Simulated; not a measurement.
**Sr4N3: a trial structure relaxed**

Aim: relax a trial structure of Sr4N3 and see where it ends.

Computed with an electronic-structure code (DFT PBE, scalar-relativistic, plane waves, PAW, unless a step's input says otherwise).

### Step 1. The system as given

It takes space group Pm-3m (No. 221, cubic). The conventional cell has a = 5.463 Å, b = 5.463 Å, c = 5.463 Å, α = 90.00°, β = 90.00°, γ = 90.00°. Sr (site symmetry 4/mmm) has 2 Sr at 2.73 Å and 4 N at 2.73 Å as nearest neighbours. Sr (site symmetry m-3m) is surrounded by 6 Sr at 2.73 Å. N (site symmetry 4/mmm) is surrounded by 4 Sr at 2.73 Å.

Structure file:

```cif
data_structure
_symmetry_space_group_name_H-M 'P 1'
_symmetry_Int_Tables_number 1
_cell_length_a 5.4628
_cell_length_b 5.4628
_cell_length_c 5.4628
_cell_angle_alpha 90.000
_cell_angle_beta 90.000
_cell_angle_gamma 90.000
_cell_volume 163.02
loop_
_atom_site_label
_atom_site_type_symbol
_atom_site_fract_x
_atom_site_fract_y
_atom_site_fract_z
_atom_site_occupancy
Sr1 Sr 0.00000 0.50000 0.50000 1
Sr2 Sr 0.50000 0.00000 0.50000 1
Sr3 Sr 0.50000 0.50000 0.00000 1
Sr4 Sr 0.50000 0.50000 0.50000 1
N1 N 0.50000 0.00000 0.00000 1
N2 N 0.00000 0.50000 0.00000 1
N3 N 0.00000 0.00000 0.50000 1
```

A structure generator made this guess: random cell by space group and Wyckoff sites (Pm-3m, No. 221). Its size is a rough estimate.

### Step 2. Probe: one point on a coarse mesh

Input file input.yaml:

```yaml
crystal:
  lattice:
    - [5.46277444, 0.0, 0.0]
    - [0.0, 5.46277444, 0.0]
    - [0.0, 0.0, 5.46277444]
  atoms:
    - { symbol: Sr, position: [0.0, 0.5, 0.5] }
    - { symbol: Sr, position: [0.5, 0.0, 0.5] }
    - { symbol: Sr, position: [0.5, 0.5, 0.0] }
    - { symbol: Sr, position: [0.5, 0.5, 0.5] }
    - { symbol: "N", position: [0.5, 0.0, 0.0] }
    - { symbol: "N", position: [0.0, 0.5, 0.0] }
    - { symbol: "N", position: [0.0, 0.0, 0.5] }
basis:
  ecutwfc: 420
kpoints:
  mp_grid: { grid: [4, 4, 4] }
hamiltonian:
  xc: pbe
scf:
  occupations: { method: gaussian, width: 0.1 }
  lower_state_search: "off"
output:
  forces: true
  stress: true
  eigenvalues: true
```

The run is started by

```console
$ dft run input.yaml --threads 1 --pin off --max-ram 2048MiB --backend cpu --events-out ev --progress --plain --runs-dir out
```

What it wrote, shortened:

```text
[...]
SCF converged after 9 iterations
Free energy (F): -15316.596448 eV
[...]
E sigma→0 (E₀):  -15316.560379 eV
Entropy (-TS):   -0.072137 eV (-10.305 meV/atom)
Fermi energy:    6.968430 eV
[...]
--- Forces (eV/Å), atoms counted from 1 ---
  atom   1  Sr     0.00000000     0.00000000     0.00000000
  atom   2  Sr    -0.00000000    -0.00000000     0.00000000
  atom   3  Sr    -0.00000000     0.00000000     0.00000000
  atom   4  Sr    -0.00000000    -0.00000000    -0.00000000
  atom   5  N     -0.00000000    -0.00000000     0.00000000
  atom   6  N      0.00000000     0.00000000     0.00000000
  atom   7  N      0.00000000    -0.00000000     0.00000000
[...]
--- Stress (GPa, compression-positive) ---
        2.705557       0.000000       0.000000
        0.000000       2.705557       0.000000
        0.000000       0.000000       2.705557
  P = ⅓ Tr σ = 2.7056 GPa (27.056 kbar)
--- Band table (eV; the first three rows and the last of 10) ---
[...]
```

Wall time 3.7 s (1 thread of Arm Neoverse V2, shared host); peak memory 0.36 GiB.

The probe gives pressure 2.7 GPa, largest force 0.00 eV/Å, gap on this mesh none (metal). A cheap, loose relaxation comes first.

### Step 3. Spin check on a coarse mesh

input.yaml: that of step 2 with these lines changed.

```diff
@@ -10,5 +10,5 @@
     - { symbol: Sr, position: [0.5, 0.5, 0.5] }
-    - { symbol: "N", position: [0.5, 0.0, 0.0] }
-    - { symbol: "N", position: [0.0, 0.5, 0.0] }
-    - { symbol: "N", position: [0.0, 0.0, 0.5] }
+    - { symbol: "N", position: [0.5, 0.0, 0.0], spin: 1.0 }
+    - { symbol: "N", position: [0.0, 0.5, 0.0], spin: 1.0 }
+    - { symbol: "N", position: [0.0, 0.0, 0.5], spin: 1.0 }
 basis:
@@ -26 +26,4 @@
   eigenvalues: true
+  populations: true
+magnetization:
+  spin_polarized: true
```

The run is started by

```console
$ dft run input.yaml --threads 1 --pin off --max-ram 2048MiB --backend cpu --events-out ev --progress --plain --runs-dir out
```

What it wrote, shortened:

```text
[...]
SCF converged after 15 iterations
Magnetization: 2.6985 μB (28.8493 up, 26.1507 down)
Absolute magnetization: 3.9420 μB (∫|ρ↑−ρ↓|, with the PAW one-centre terms)
Spin contamination: 0.3611 ħ² per cell (⟨S²⟩ above its minimum at these occupations)
[...]
Free energy (F): -15317.367362 eV
[...]
E sigma→0 (E₀):  -15317.353197 eV
Entropy (-TS):   -0.028330 eV (-4.047 meV/atom)
Fermi energy:    7.114592 eV
[...]
--- Forces (eV/Å), atoms counted from 1 ---
  atom   1  Sr     0.00000000     0.00000000     0.00000000
  atom   2  Sr     0.00000000    -0.00000000     0.00000000
  atom   3  Sr     0.00000000     0.00000000     0.00000000
  atom   4  Sr     0.00000000     0.00000000    -0.00000000
  atom   5  N      0.00000000    -0.00000000    -0.00000000
  atom   6  N      0.00000000    -0.00000000    -0.00000000
  atom   7  N      0.00000000     0.00000000     0.00000000
[...]
--- Stress (GPa, compression-positive) ---
        3.808836       0.000000       0.000000
       -0.000000       3.808836       0.000000
        0.000000       0.000000       3.808836
  P = ⅓ Tr σ = 3.8088 GPa (38.088 kbar)
--- Band table (eV; the first three rows and the last of 20) ---
[...]
--- Löwdin populations: 7 sites ---
  site symbol       q [e]    m [muB]
     0     Sr      8.3811    -0.0516
     1     Sr      8.3811    -0.0516
     2     Sr      8.3811    -0.0516
     3     Sr      8.3477    -0.0780
     4      N      6.0917     1.1340
     5      N      6.0917     1.1340
     6      N      6.0917     1.1340
  spilling = 0.058796 (of n_electrons = 55.000000)
```

Run time: 13 s. Hardware: 1 thread of Arm Neoverse V2, shared host; peak memory 0.41 GiB.

By site:

```tsv
atom	moment in the atom's sphere (μB)	Löwdin electrons
Sr1	-0.03	8.38
Sr2	-0.03	8.38
Sr3	-0.03	8.38
Sr4	-0.10	8.35
N5	1.01	6.09
N6	1.01	6.09
N7	1.01	6.09
```

The Löwdin counts miss 3.23 of the 55 electrons, which the atomic orbitals do not span, so they are no charges.

The same cell is solved with trial moments on N. The largest site moment that stays is 1.01 μB and the cell's total 2.70 μB. The workflow keeps spin only above 0.25 μB on a site, so spin is kept from here on.

### Step 4. Rough relaxation on the coarse mesh

input.yaml: that of step 3 with these lines changed.

```diff
@@ -29 +29,6 @@
   spin_polarized: true
+relax:
+  adjacent_minimum: "off"
+  f_tol: 0.04
+  max_steps: 70
+  cell: { stress_tol: 0.4 }
```

The run is started by

```console
$ dft run input.yaml --threads 1 --pin off --max-ram 2048MiB --backend cpu --events-out ev --progress --plain --runs-dir out
```

What it wrote:

```text
Warning: RAYON_NUM_THREADS=1 ignored (pool sized by the plan → 1); use --threads N
Engine: dft, aarch64-unknown-linux-gnu
Pseudopotentials: kind: paw
Pseudopotential: Sr, paw, valence charge 10, recommended cutoff 420 eV (normal), Sr.paw
Pseudopotential: N, paw, valence charge 5, recommended cutoff 420 eV (normal), N.paw
Functional definition: PBE
  parameter kappa = 0.804
  parameter beta = 0.06672455060314922
  exchange = pbe_x(kappa = kappa, mu = beta*pi^2/3)
  correlation = pbe_c(beta = beta)
Crystal: 7 atoms, lattice volume = 163.020 Å³
Basis set: ecut = 420 eV, 3191 PW (Γ), exchange–correlation on 80×80×80 points (8 copies of the dense FFT grid, shifted against one another)
Bands: 36, of which v1, the nominal top of the filled ones, is band 28 counted from 1 (27 counted from 0)
Symmetry: 48 space group operations
Space group: Pm-3m (ITA 221), of the structure as read, at distance tolerance 5.5e-5 Å
Magnetic group: BNS 221.92 (UNI 1594), of the structure as read, at distance tolerance 5.5e-5 Å
k-points: 10 of 64
Non-local potential: Sr, projectors of the file, l = 0: 3, l = 1: 2, l = 2: 2
Non-local potential: N, projectors of the file, l = 0: 2, l = 1: 2, l = 2: 1
PAW form: soft (Blöchl's): semilocal exchange-correlation on the pseudo side does not see the compensation charge
PAW one-centre angular grid: Sr, 110 points (default); XC on 64 Gauss nodes
PAW one-centre angular grid: N, 110 points (default); XC on 64 Gauss nodes
Initial density: superposition of atomic densities (chi_scale 0.1, normalization cell, long waves kept (reshape's long-wave potential 0.09 eV rms))
Starting moments: Σ|m| = 3 μB on 3 of 7 sites
Initial wavefunctions: pseudopotential atomic-orbital guess
Functional: x = pbe(κ = 0.804, μ = 0.2195149727645171), c = pbe(β = 0.06672455060314922)
SCF iter   1: F=—  HF=-15333.210576 eV  |F-HF|=—  |Δ(HF+E_count)|=         —  Δρ=1.12e-1 (↑1.12e-1 ↓8.72e-2)  dr2=1.94e2  dr2_m=3.33e-1  M=2.333 μB ∫|m|=2.387 μB  β_m=0.30  ethr=3.10e-3  ⟨swp⟩=13.3  Hψ=5290  notcnv=0
preconditioner: auto → Kerker (q_TF=auto, 2.276 Å⁻¹)  [metal: Δε(μ)=0.030 eV  Ē_g=5.031 eV  σ=0.100 eV  W_gap=0.16  n_scr=26 (ndim 8)  ℏωp=13.9 eV  f_vac=0.010  D(μ)=7.68/eV (n_scr^D=80)]
spin=Collinear: Kerker preconditioning applied to the charge; magnetization (m = ρ↑ − ρ↓) channel mixes plain (no charge-response kernel on spin).
SCF iter   2: F=—  HF=-15318.087174 eV  |F-HF|=—  |Δ(HF+E_count)|=    1.51e1  Δρ=3.30e-2 (↑3.30e-2 ↓3.15e-2)  dr2=6.52e0  dr2_m=4.22e-1  M=2.691 μB ∫|m|=3.027 μB  β_m=1.00  ethr=3.10e-3  ⟨swp⟩=4.9  Hψ=1948  notcnv=0  defer=36
SCF iter   3: F=—  HF=-15317.740443 eV  |F-HF|=—  |Δ(HF+E_count)|=   3.47e-1  Δρ=1.42e-2 (↑1.42e-2 ↓1.39e-2)  dr2=1.68e0  dr2_m=1.23e-1  M=3.220 μB ∫|m|=3.623 μB  β_m=1.00  ethr=3.10e-3  ⟨swp⟩=3.2  Hψ=1312  notcnv=0  defer=30
SCF iter   4: F=—  HF=-15317.472042 eV  |F-HF|=—  |Δ(HF+E_count)|=   2.68e-1  Δρ=9.33e-3 (↑6.08e-3 ↓9.33e-3)  dr2=1.39e0  dr2_m=9.81e-3  M=3.411 μB ∫|m|=3.940 μB  β_m=1.00  ethr=3.05e-3  ⟨swp⟩=2.8  Hψ=1131  notcnv=0  defer=33
SCF iter   5: F=—  HF=-15317.275462 eV  |F-HF|=—  |Δ(HF+E_count)|=   1.97e-1  Δρ=4.57e-3 (↑4.00e-3 ↓4.57e-3)  dr2=1.52e-1  dr2_m=4.85e-3  M=3.055 μB ∫|m|=3.745 μB  β_m=0.30  ethr=2.53e-3  ⟨swp⟩=2.5  Hψ=863  notcnv=0  defer=33
Mixer restart at iter 5: flushing history
spin-set hold released at iteration 5 (site moments contracting): the magnetisation degrees of freedom join the quasi-Newton model from the next iteration; the mixer history was flushed
SCF iter   6: F=—  HF=-15317.309409 eV  |F-HF|=—  |Δ(HF+E_count)|=   3.39e-2  Δρ=3.52e-3 (↑3.28e-3 ↓3.52e-3)  dr2=1.13e-1  dr2_m=2.37e-3  M=3.048 μB ∫|m|=3.778 μB  β_m=0.65  ethr=2.77e-4  ⟨swp⟩=1.2  Hψ=791  notcnv=0  defer=33
SCF iter   7: F=—  HF=-15317.354742 eV  |F-HF|=—  |Δ(HF+E_count)|=   4.53e-2  Δρ=2.51e-3 (↑1.70e-3 ↓2.51e-3)  dr2=5.56e-2  dr2_m=8.16e-4  M=2.892 μB ∫|m|=3.799 μB  β_m=0.64  ethr=2.06e-4  ⟨swp⟩=1.5  Hψ=845  notcnv=0  defer=33
SCF iter   8: F=—  HF=-15317.357482 eV  |F-HF|=—  |Δ(HF+E_count)|=   2.74e-3  Δρ=1.27e-3 (↑9.75e-4 ↓1.27e-3)  dr2=2.63e-2  dr2_m=2.06e-4  M=2.879 μB ∫|m|=3.889 μB  β_m=0.73  ethr=1.01e-4  ⟨swp⟩=2.0  Hψ=929  notcnv=0  defer=33
SCF iter   9: F=—  HF=-15317.363644 eV  |F-HF|=—  |Δ(HF+E_count)|=   6.16e-3  Δρ=4.55e-4 (↑3.77e-4 ↓4.55e-4)  dr2=3.12e-3  dr2_m=5.40e-5  M=2.786 μB ∫|m|=3.897 μB  β_m=0.76  ethr=4.77e-5  ⟨swp⟩=1.6  Hψ=749  notcnv=0  defer=33
SCF iter  10: F=—  HF=-15317.366694 eV  |F-HF|=—  |Δ(HF+E_count)|=   3.05e-3  Δρ=1.99e-4 (↑1.71e-4 ↓1.99e-4)  dr2=2.85e-4  dr2_m=1.23e-5  M=2.733 μB ∫|m|=3.920 μB  β_m=0.88  ethr=5.67e-6  ⟨swp⟩=2.2  Hψ=912  notcnv=0  defer=33
SCF iter  11: F=—  HF=-15317.367347 eV  |F-HF|=—  |Δ(HF+E_count)|=   6.53e-4  Δρ=3.84e-5 (↑3.84e-5 ↓3.59e-5)  dr2=5.16e-6  dr2_m=1.06e-6  M=2.711 μB ∫|m|=3.933 μB  β_m=0.94  ethr=5.17e-7  ⟨swp⟩=2.5  Hψ=1116  notcnv=0  defer=33
SCF iter  12: F=—  HF=-15317.367354 eV  |F-HF|=—  |Δ(HF+E_count)|=   6.96e-6  Δρ=1.98e-5 (↑1.73e-5 ↓1.98e-5)  dr2=7.82e-7  dr2_m=3.30e-7  M=2.705 μB ∫|m|=3.936 μB  β_m=0.97  ethr=9.38e-9  ⟨swp⟩=2.8  Hψ=1311  notcnv=0  defer=35
iter 13 did not close the SCF: its close was put off for a magnetic moment that had not settled (scf_convergence_deferred on its scf_iter line)
SCF iter  13: F=-15317.367361 eV  HF=-15317.367361 eV  |F-HF|=2.83e-7  |Δ(HF+E_count)|=   6.29e-6  Δρ=8.78e-6 (↑8.78e-6 ↓8.33e-6)  dr2=6.60e-8  dr2_m=9.93e-8  M=2.702 μB ∫|m|=3.939 μB  β_m=0.99  ethr=1.82e-10  ⟨swp⟩=13.3  Hψ=4638  notcnv=0
iter 14 did not close the SCF: its close was put off for a magnetic moment that had not settled (scf_convergence_deferred on its scf_iter line)
SCF iter  14: F=-15317.367362 eV  HF=-15317.367361 eV  |F-HF|=1.08e-7  |Δ(HF+E_count)|=   7.22e-7  Δρ=4.70e-6 (↑4.47e-6 ↓4.70e-6)  dr2=8.20e-9  dr2_m=2.95e-8  M=2.700 μB ∫|m|=3.941 μB  β_m=0.99  ethr=1.20e-10  ⟨swp⟩=4.0  Hψ=3252  notcnv=0
SCF iter  15: F=-15317.367362 eV  HF=-15317.367362 eV  |F-HF|=1.47e-8  |Δ(HF+E_count)|=   2.90e-7  Δρ=2.54e-6 (↑1.37e-6 ↓2.54e-6)  dr2=1.63e-8  dr2_m=4.81e-9  M=2.699 μB ∫|m|=3.942 μB  ethr=1.49e-11  ⟨swp⟩=2.7  Hψ=2830  notcnv=0
SCF 1 converged in 15 iterations: F = -15317.367362 eV  dr2 = 1.63e-8
relax step   1: F+E_penalty+E_count = -15317.36736177 eV  Δ(F+E_penalty+E_count) = +0.000e0 eV  max|allowed force component| = 1.271e-28 eV/Å  Δτ_max = 0.0000 Å  P = +3.809 GPa  Ω = 163.020 Å³  (15 SCF iters, dr2 threshold 1.00e-7 eV, accepted)
[... 24 lines left out ...]
relax step   2: F+E_penalty+E_count = -15317.62531091 eV  Δ(F+E_penalty+E_count) = -2.579e-1 eV  max|allowed force component| = 7.299e-29 eV/Å  Δτ_max = 0.0000 Å  P = -0.024 GPa  Ω = 188.042 Å³  energy of the carried Pulay correction = -2.383e-2 eV  (16 SCF iters, dr2 threshold 7.00e-7 eV, accepted)
[... 13 lines left out ...]
relax step   3: F+E_penalty+E_count = -15317.67246528 eV  Δ(F+E_penalty+E_count) = -4.715e-2 eV  max|allowed force component| = 5.421e-29 eV/Å  Δτ_max = 0.0000 Å  P = +0.303 GPa  Ω = 188.042 Å³  stress off target by 3.03e-1 GPa  SCF on the basis re-selected at this cell (its energy is not comparable with the rows above)  (8 SCF iters)
basis re-selected at this cell: Δ(F+E_penalty+E_count) = -4.715e-2 eV, ΔP = +0.327 GPa vs the last step (what re-selecting the basis moved, of the pressure what is left beyond the Pulay correction that the steps carried, after the strain that the cell walked since its last selection, with what the two solves' SCF thresholds leave and, on support functions, any second-order correction that the steps lacked; it is no measure of the basis error at this ecutwfc). This SCF's stress stands 3.03e-1 GPa from its target on what of the cell is left free (relax.cell.stress_tol is 4.00e-1 GPa) and its largest allowed force component is 5.42e-29 eV/Å (relax.f_tol is 4.00e-2 eV/Å): within both
SCF converged after 8 iterations
Magnetization: 1.8709 μB (28.4354 up, 26.5646 down)
Absolute magnetization: 5.1951 μB (∫|ρ↑−ρ↓|, with the PAW one-centre terms)
Spin contamination: 1.1366 ħ² per cell (⟨S²⟩ above its minimum at these occupations)
Per-site moments (μB) at R_I (Å): [(-0.10204607363612621, 1.1816237181271874), (-0.10204607363612575, 1.1816237181271874), (-0.10204607363612676, 1.1816237181271874), (-0.34887532690601814, 1.1816237181271874), (1.0829494321883004, 1.1816237181271874), (1.0829494321883024, 1.1816237181271874), (1.0829494321883009, 1.1816237181271874)]
Free energy (F): -15317.672465 eV
Harris-Foulkes:  -15317.672465 eV  (|F-HF|=1.06e-9)
Internal energy: -15317.642493 eV  (E = F + TS)
E sigma→0 (E₀):  -15317.657479 eV
Entropy (-TS):   -0.029972 eV (-4.282 meV/atom)
Fermi energy:    5.895587 eV
--- Per-component energies (eV) ---
  E_band       = -481.741154
  E_kinetic    = 1355.122838
  E_local      = -3670.855375  (includes V_loc(G=0)·N_el)
  E_nonlocal   = 945.675574
  E_hartree    = 986.294201
  E_xc         = -868.042487
  E_vxc        = -869.925938  (∫ρ·V_xc dr)
  E_paw        = -11156.464094  (= ΣΔE_a)
  E_vpaw       = -214.346935  (= ΣTr[D̂ρ^β])
  E_aug_tail   = 0.000247  (compensation charges beyond the density's cutoff)
  E_ewald      = -2909.373397
  E_smearing   = -0.029972  (= −TS)
  E_closure    = 0.000000  (closes the sum)
  Σ components = -15317.672465   (vs F -15317.672465, Δ=0.00e0)
--- Forces (eV/Å), atoms counted from 1 ---
  atom   1  Sr    -0.00000000    -0.00000000    -0.00000000
  atom   2  Sr     0.00000000     0.00000000    -0.00000000
  atom   3  Sr     0.00000000    -0.00000000     0.00000000
  atom   4  Sr    -0.00000000    -0.00000000    -0.00000000
  atom   5  N     -0.00000000     0.00000000     0.00000000
  atom   6  N      0.00000000    -0.00000000     0.00000000
  atom   7  N      0.00000000    -0.00000000    -0.00000000
  max |Σ_I F_I| component: 1.80e-28 eV/Å
--- Stress (GPa, compression-positive) ---
        0.302748      -0.000000       0.000000
       -0.000000       0.302748       0.000000
        0.000000       0.000000       0.302748
  P = ⅓ Tr σ = 0.3027 GPa (3.027 kbar)
--- Band table (eV; the first three rows and the last of 20) ---
  k-point 0 ↑: bands = ["-31.2098", "-29.3445", "-29.3445", "-29.2890", "-14.0846", "-14.0846", "-14.0846", "-11.1946", "-11.1946", "-11.1946", "-11.1667", "-11.1667", "-11.1667", "-10.9746", "-10.9746", "-10.9746", "-6.7023", "-6.5465", "-6.5465", "4.2006", "4.2006", "4.2006", "4.9286", "4.9286", "4.9286", "4.9296", "4.9296", "4.9296", "4.9870", "5.4598", "5.4598", "5.4598", "6.2960", "6.2960", "9.6618", "10.6748"]
[... 3 lines left out ...]
--- Relaxed structure (2 steps of the walk, 2 accepted, 1 SCFs on fresh bases) ---
  F+E_penalty+E_count = -15317.67246528 eV   max|allowed force component| = 5.421e-29 eV/Å   (the final SCF, on the basis selected at the relaxed cell)
  cell:  # Å, volume = 188.0424 Å³
    - [5.72908469395, -2.2807592192786735e-49, 5.135813185032629e-34]
    - [-2.2807592192786735e-49, 5.72908469395, 0.0]
    - [5.135813185032629e-34, 0.0, 5.72908469395]
  atoms:
    - { symbol: Sr, position: [1.4773744852770912e-34, 0.49999999999999994, 0.49999999999999994] }
    - { symbol: Sr, position: [0.49999999999999994, -1.2087609424994374e-34, 0.49999999999999994] }
    - { symbol: Sr, position: [0.49999999999999994, 0.49999999999999994, 5.372270855553054e-35] }
    - { symbol: Sr, position: [0.49999999999999994, 0.49999999999999994, 0.49999999999999994] }
    - { symbol: N, position: [0.49999999999999994, -3.089055741943007e-34, -1.343067713888264e-34] }
    - { symbol: N, position: [-4.0292031416647777e-35, 0.49999999999999994, -1.3430677138882639e-34] }
    - { symbol: N, position: [3.9083270474148475e-33, 6.31241825527484e-34, 0.49999999999999994] }
--- Löwdin populations: 7 sites ---
  site symbol       q [e]    m [muB]
     0     Sr      8.4432    -0.0814
     1     Sr      8.4432    -0.0814
     2     Sr      8.4432    -0.0814
     3     Sr      8.5486    -0.1610
     4      N      6.0606     1.2072
     5      N      6.0606     1.2072
     6      N      6.0606     1.2072
  spilling = 0.053455 (of n_electrons = 55.000000)
```

Wall time 34 s (1 thread of Arm Neoverse V2, shared host); peak memory 0.45 GiB.

Step by step:

```csv
step,E - E(step 1) (eV/cell),largest force component (eV/Å),pressure (GPa),volume (Å³)
1,0.0000,0.0000,3.81,163.02
2,-0.2579,0.0000,-0.02,188.04
3,-0.3051,0.0000,0.30,188.04
```

Step 1 is the start. Step 3 repeats the geometry before it on a plane-wave basis chosen anew for that cell, so its energy need not be comparable with the rows above.

|  | before | after | change |
| --- | --- | --- | --- |
| a (Å) | 5.463 | 5.729 | +4.9 % |
| b (Å) | 5.463 | 5.729 | +4.9 % |
| c (Å) | 5.463 | 5.729 | +4.9 % |
| volume (Å³/atom) | 23.29 | 26.86 | +15.3 % |
| shortest distance (Å) | 2.731 | 2.865 | +4.9 % |
| space group (0.01 Å) | Pm-3m | Pm-3m | same |

The run keeps the 48 symmetry operations of the start, so it could not have lowered the symmetry.

By site:

```tsv
atom	moment in the atom's sphere (μB)	Löwdin electrons
Sr1	-0.10	8.44
Sr2	-0.10	8.44
Sr3	-0.10	8.44
Sr4	-0.35	8.55
N5	1.08	6.06
N6	1.08	6.06
N7	1.08	6.06
```

The Löwdin counts miss 2.94 of the 55 electrons, which the atomic orbitals do not span, so they are no charges.

[end of part 1 of 2]
